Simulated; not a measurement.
# C2H4BClO: harmonic frequencies at the relaxed geometry, by script

At which frequencies does C2H4BClO vibrate? The task is harmonic frequencies at the relaxed geometry, for C2H4BClO.

All numbers are computed with an electronic-structure code, driven from Python. Level of theory: Hartree-Fock/6-31G*.

## (1) The system

Bond lengths: O1–C2 1.155 Å, C2–C3 1.468 Å, C3–B4 1.645 Å, B4–Cl5 1.802 Å, C2–H6 1.067 Å, C3–H7 1.146 Å, C3–H8 1.128 Å, B4–H9 1.138 Å. Angles: O1–C2–C3 119.6°, O1–C2–H6 119.9°, C3–C2–H6 120.5°, C2–C3–B4 114.0°, C2–C3–H7 111.5°, C2–C3–H8 113.6°, B4–C3–H7 104.6°, B4–C3–H8 106.7°, H7–C3–H8 105.8°, C3–B4–Cl5 120.8°, C3–B4–H9 115.9°, Cl5–B4–H9 122.8°.

The script holds or builds the structure itself.

## (2) The code

Input file freq_c2h4bclo.py:

```python
'''Vibrations and zero-point energy of C2H4BClO.'''

import itertools

import dft as az
from ase.data import atomic_numbers, covalent_radii
import numpy as np

BASIS_SET = '6-31G*'
XC = 'HF'

molecule = (
    az.Crystal.molecule()
    .atom('O', [-1.9818, 0.3356, -0.2289])
    .atom('C', [-1.2557, -0.4487, 0.2088])
    .atom('C', [0.1138, -0.0533, 0.5586])
    .atom('B', [1.0705, 0.2643, -0.7409])
    .atom('Cl', [1.7392, 1.9152, -1.0139])
    .atom('H', [-1.5839, -1.4527, 0.3563])
    .atom('H', [0.6598, -0.8877, 1.1224])
    .atom('H', [0.165, 0.8539, 1.2275])
    .atom('H', [1.1616, -0.5729, -1.5068])
)

setup = molecule.calculation().basis(gaussian=BASIS_SET).functional(XC)
symbols = [site.symbol for site in molecule.cartesian_sites]
start = np.array([site.position_ang for site in molecule.cartesian_sites], dtype=float)
rep = setup.relax(force_tolerance=0.003).run().report
end = np.array(rep['positions_ang'])

# pairs closer than 1.2 times the sum of covalent radii, before or after
radius = [covalent_radii[atomic_numbers[s]] for s in symbols]
span = lambda where, i, j: np.linalg.norm(where[i] - where[j])
bonded = [(i, j) for i, j in itertools.combinations(range(len(symbols)), 2) if min(span(start, i, j), span(end, i, j)) < 1.2 * (radius[i] + radius[j])]
print('pair        before    after (A)')
for i, j in bonded:
    print(f'{symbols[i]}{i}-{symbols[j]}{j}'.ljust(10), f'{span(start, i, j):8.4f} {span(end, i, j):8.4f}')

# same settings at the minimum
minimum = az.Crystal.molecule()
for symbol, place in zip(symbols, end):
    minimum = minimum.atom(symbol, place.tolist())
vibrating = minimum.calculation()
vibrating = vibrating.basis(gaussian=BASIS_SET)
vibrating = vibrating.functional(XC)
vibrating = vibrating.phonons(temperatures=(200, 600, 100))
vib = vibrating.run().report['vibrations']
sums = vib['harmonic_sums']
modes = [m['omega_inv_cm'] for m in sums['modes_at_gamma'] if m['rigid_motion'] == 'no']
for number, w in enumerate(modes, start=1):
    print(f'mode {number:2d} {w:9.1f} 1/cm {w / 8065.544 * 1000:8.2f} meV')
print('imaginary modes:', sum(w < 0 for w in modes), ' zero-point energy:', round(sums['zero_point_energy_ev'], 4), 'eV')
print('T (K)   F_vib (eV)   S_vib (meV/K)   C_vib (meV/K)')
for row in zip(sums['temperatures_k'], sums['vibrational_free_energy_ev'], vib['entropy_ev_per_k'], vib['heat_capacity_ev_per_k']):
    print(f'{row[0]:6.1f} {row[1]:11.4f} {1000 * row[2]:13.4f} {1000 * row[3]:15.4f}')
```

## (3) What the engine is handed

The engine receives this input (first run):

```yaml
crystal:
  periodic: [false, false, false]
  atoms:
    - { symbol: O, position_ang: [-1.9818, 0.3356, -0.2289] }
    - { symbol: C, position_ang: [-1.2557, -0.4487, 0.2088] }
    - { symbol: C, position_ang: [0.1138, -0.0533, 0.5586] }
    - { symbol: B, position_ang: [1.0705, 0.2643, -0.7409] }
    - { symbol: Cl, position_ang: [1.7392, 1.9152, -1.0139] }
    - { symbol: H, position_ang: [-1.5839, -1.4527, 0.3563] }
    - { symbol: H, position_ang: [0.6598, -0.8877, 1.1224] }
    - { symbol: H, position_ang: [0.165, 0.8539, 1.2275] }
    - { symbol: H, position_ang: [1.1616, -0.5729, -1.5068] }
basis:
  gaussian:
    orbitals: "6-31G*"
hamiltonian:
  xc: hf
relax:
  f_tol: 0.003
```

## (4) The run

Launch:

```bash
python freq_c2h4bclo.py
```

Log:

```text
pair        before    after (A)
O0-C1        1.1550   1.1872
C1-C2        1.4677   1.5057
C1-H5        1.0665   1.0951
C2-B3        1.6446   1.5778
C2-H6        1.1455   1.0945
C2-H7        1.1283   1.0836
B3-Cl4       1.8020   1.7596
B3-H8        1.1383   1.1838
mode  1      55.4 1/cm     6.87 meV
mode  2      92.4 1/cm    11.45 meV
mode  3     229.1 1/cm    28.41 meV
mode  4     336.2 1/cm    41.68 meV
mode  5     525.9 1/cm    65.20 meV
mode  6     629.7 1/cm    78.07 meV
mode  7     847.1 1/cm   105.03 meV
mode  8     929.8 1/cm   115.28 meV
mode  9    1029.2 1/cm   127.61 meV
mode 10    1070.7 1/cm   132.75 meV
mode 11    1131.5 1/cm   140.29 meV
mode 12    1226.0 1/cm   152.01 meV
mode 13    1293.0 1/cm   160.31 meV
mode 14    1412.4 1/cm   175.11 meV
mode 15    1555.7 1/cm   192.88 meV
mode 16    1565.9 1/cm   194.15 meV
mode 17    2026.1 1/cm   251.21 meV
mode 18    2806.2 1/cm   347.93 meV
mode 19    3142.3 1/cm   389.59 meV
mode 20    3160.4 1/cm   391.83 meV
mode 21    3280.2 1/cm   406.70 meV
imaginary modes: 0  zero-point energy: 1.7572 eV
T (K)   F_vib (eV)   S_vib (meV/K)   C_vib (meV/K)
 200.0      1.7196        0.3879          0.3614
 300.0      1.6719        0.5646          0.5239
 400.0      1.6068        0.7383          0.6903
 500.0      1.5244        0.9087          0.8391
 600.0      1.4252        1.0732          0.9653
```

Wall time 1.9 min (1 thread of Arm Neoverse V2, shared host); peak memory 0.24 GiB.

## (5) What changed from run to run

The engine's inputs for the other runs:

Run 2, against run 1:

```diff
@@ -4,9 +4,9 @@
-    - { symbol: O, position_ang: [-1.9818, 0.3356, -0.2289] }
-    - { symbol: C, position_ang: [-1.2557, -0.4487, 0.2088] }
-    - { symbol: C, position_ang: [0.1138, -0.0533, 0.5586] }
-    - { symbol: B, position_ang: [1.0705, 0.2643, -0.7409] }
-    - { symbol: Cl, position_ang: [1.7392, 1.9152, -1.0139] }
-    - { symbol: H, position_ang: [-1.5839, -1.4527, 0.3563] }
-    - { symbol: H, position_ang: [0.6598, -0.8877, 1.1224] }
-    - { symbol: H, position_ang: [0.165, 0.8539, 1.2275] }
-    - { symbol: H, position_ang: [1.1616, -0.5729, -1.5068] }
+    - { symbol: O, position_ang: [-2.2998495863536594, 0.05727971085033113, 0.29623775003865094] }
+    - { symbol: C, position_ang: [-1.2560922150401064, -0.5030839340317061, 0.21931910598545457] }
+    - { symbol: C, position_ang: [0.07136596860108223, 0.14000403664453867, 0.5219179944007586] }
+    - { symbol: B, position_ang: [1.0148762178921493, 0.25005993130739035, -0.7379148515164472] }
+    - { symbol: Cl, position_ang: [2.3138367810755516, 1.4365779232785145, -0.7720127143926895] }
+    - { symbol: H, position_ang: [-1.2103041610523297, -1.5492592112787364, -0.10099670723221559] }
+    - { symbol: H, position_ang: [0.6123156298128167, -0.5050650640626352, 1.2213882665049847] }
+    - { symbol: H, position_ang: [-0.08407112075126155, 1.0946884212055292, 1.0104670114350962] }
+    - { symbol: H, position_ang: [0.9264224858157574, -0.46750181391322626, -1.6753058552235933] }
@@ -18,2 +18,5 @@
-relax:
-  f_tol: 0.003
+phonons:
+  temperatures:
+    t_min: 200.0
+    t_max: 600.0
+    t_step: 100.0
```

## (6) The engine's runs

The 2 runs, in the order started:

| run | kind of run | energy from run 2 (eV) | SCF cycles in all | CPU time (s) |
| --- | --- | --- | --- | --- |
| 1 | relaxation | 0.0000 | 208 | 51 |
| 2 | phonons | 0.0000 | 336 | 63 |

## (7) The relaxation of run 1, step by step

The steps of the relaxation:

```
step  energy from step 1 (eV)  largest force component (eV/Å)
   1                   0.0000                          4.1445
   2                  -0.1677                          2.0524
   3                  -0.3560                          1.2095
   4                  -0.4102                          0.6033
   5                  -0.4205                          0.5324
   6                  -0.4512                          0.1300
   7                  -0.4575                          0.0844
   8                  -0.4609                          0.2625
   9                  -0.4635                          0.2461
  10                  -0.4690                          0.0807
  11                  -0.4729                          0.1352
  12                  -0.4707                          0.8200
  13                  -0.4750                          0.1810
  14                  -0.4829                          0.1436
  15                  -0.4810                          0.5755
  16                  -0.4864                          0.0968
  17                  -0.4871                          0.4892
  18                  -0.4899                          0.1306
  19                  -0.4914                          0.0626
  20                  -0.4919                          0.0598
  21                  -0.4922                          0.0267
  22                  -0.4923                          0.0169
  23                  -0.4924                          0.0124
  24                  -0.4924                          0.0179
  25                  -0.4924                          0.0069
  26                  -0.4924                          0.0070
  27                  -0.4924                          0.0056
  28                  -0.4924                          0.0046
  29                  -0.4924                          0.0013
```

Step 1 is the start. Steps 12, 15, 24 were tried and not accepted.

Before: Bond lengths: O1–C2 1.155 Å, C2–C3 1.468 Å, C3–B4 1.645 Å, B4–Cl5 1.802 Å, C2–H6 1.067 Å, C3–H7 1.146 Å, C3–H8 1.128 Å, B4–H9 1.138 Å. Angles: O1–C2–C3 119.6°, O1–C2–H6 119.9°, C3–C2–H6 120.5°, C2–C3–B4 114.0°, C2–C3–H7 111.5°, C2–C3–H8 113.6°, B4–C3–H7 104.6°, B4–C3–H8 106.7°, H7–C3–H8 105.8°, C3–B4–Cl5 120.8°, C3–B4–H9 115.9°, Cl5–B4–H9 122.8°.

After: Bond lengths: O1–C2 1.187 Å, C2–C3 1.506 Å, C3–B4 1.578 Å, B4–Cl5 1.760 Å, C2–H6 1.095 Å, C3–H7 1.095 Å, C3–H8 1.084 Å, B4–H9 1.184 Å. Angles: O1–C2–C3 124.1°, O1–C2–H6 120.4°, C3–C2–H6 115.5°, C2–C3–B4 113.4°, C2–C3–H7 108.2°, C2–C3–H8 109.9°, B4–C3–H7 104.8°, B4–C3–H8 112.6°, H7–C3–H8 107.6°, C3–B4–Cl5 120.3°, C3–B4–H9 123.0°, Cl5–B4–H9 116.6°.

## (8) Harmonic frequencies

Frequencies (cm⁻¹; negative: imaginary): 55, 92, 229, 336, 526, 630, 847, 930, 1029, 1071, 1131, 1226, 1293, 1412, 1556, 1566, 2026, 2806, 3142, 3160, 3280.

## (9) What came out

| quantity | value |
| --- | --- |
| runs compared | 2 |
| moves of the relaxation of run 1 | 25 |
| energy gained in run 1 | 0.492 eV |
| last largest force component of run 1 | 0.0013 eV/Å |
| highest frequency | 3280 cm⁻¹ |
| imaginary modes | 0 |
| zero-point energy | 1.757 eV |

Run 1: After 25 moves the largest shift is 0.786 Å, of atom 5 (Cl). All frequencies are real, so the geometry is a minimum. The values are harmonic; measured fundamentals also hold anharmonic shifts, mostly downward for stretches. The frequencies are harmonic and unscaled, in a modest basis. The result belongs to the one conformer reached from this start, and soft torsions count as harmonic oscillators.
